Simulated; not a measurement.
# CsPbBr3: a trigonal deformation path

The task here is to estimate one member of a computed series from the others.

Method: DFT LDA, scalar-relativistic, plane waves, PAW.

### Starting point

The structure is cubic, space group Pm-3m (No. 221). Conventional cell: a = 5.870 Å, b = 5.870 Å, c = 5.870 Å, α = 90.00°, β = 90.00°, γ = 90.00°. Cs (site symmetry m-3m) is surrounded by 12 Br at 4.15 Å. Pb (site symmetry m-3m) has 6 Br at 2.94 Å as nearest neighbours. Around Br (site symmetry 4/mmm) lie 2 Pb at 2.94 Å and 4 Cs at 4.15 Å.

Structure file:

```
Cs Pb Br
1.0
     5.87000    0.00000    0.00000
     0.00000    5.87000    0.00000
     0.00000    0.00000    5.87000
Cs Pb Br
1 1 3
Direct
  0.00000 0.00000 0.00000
  0.50000 0.50000 0.50000
  0.00000 0.50000 0.50000
  0.50000 0.00000 0.50000
  0.50000 0.50000 0.00000
```

No relaxation comes first: the listed cell is the starting point.

Set-up of the first run:

At fixed volume and fractional coordinates, lengths along (0.577, 0.577, 0.577) are scaled against those across it; ρ is that ratio over its starting value.

File input.yaml:

```yaml
crystal:
  lattice:
    - [6.1631138024, -1.2326227605, -1.2326227605]
    - [-1.2326227605, 6.1631138024, -1.2326227605]
    - [-1.2326227605, -1.2326227605, 6.1631138024]
  atoms:
    - { symbol: Cs, position: [0.0, 0.0, 0.0] }
    - { symbol: Pb, position: [0.5, 0.5, 0.5] }
    - { symbol: Br, position: [0.0, 0.5, 0.5] }
    - { symbol: Br, position: [0.5, 0.0, 0.5] }
    - { symbol: Br, position: [0.5, 0.5, 0.0] }
basis:
  ecutwfc: 420
kpoints:
  mp_grid: { grid: [6, 6, 6] }
hamiltonian:
  xc: lda
scf:
  occupations: { method: gaussian, width: 0.05 }
output:
  forces: true
  stress: true
  eigenvalues: true
```

Among the steps run: Point ρ = 0.500; At ρ = 2.000; At ρ = 0.710; ρ = 1.410.

One table of the session follows, with a row left open; its other results are not shown here.

| ρ | ΔE (meV/atom) | pressure (GPa) | gap on the mesh (eV) |
| --- | --- | --- | --- |
| 0.500 | 487.7 | -2.0 | 0.05 |
| 0.710 | 91.6 | -1.6 | 0.86 |
| 1.000 | 0.0 | -1.2 | 1.39 |
| 1.410 | ? | ? | ? |
| 2.000 | 598.5 | 0.7 | 0.00 |

**Question.** Estimate the row for ρ = 1.410.

Worked estimate for «ΔE (meV/atom)». A straight line through the neighbours (1.000, 0.0) and (2.000, 598.5) gives 0.0 + (598.5 − 0.0) × (1.410 − 1.000) / (2.000 − 1.000) = 245.4; a parabola fitted to 3 rows on both sides gives 73.9.

The run gave: ΔE (meV/atom): 92.3; pressure (GPa): -1.4; gap on the mesh (eV): 1.50. In «ΔE (meV/atom)» the line misses by +153.1 and the parabola by -18.4.

Where the gap reads zero, the mesh chosen for the insulator is on the coarse side.

Cost: 4 of the runs behind this (LDA single point; inputs of 5 atoms) took 8.5 to 9.9 s of wall time each, on one thread (processor not recorded). The program was a development build.
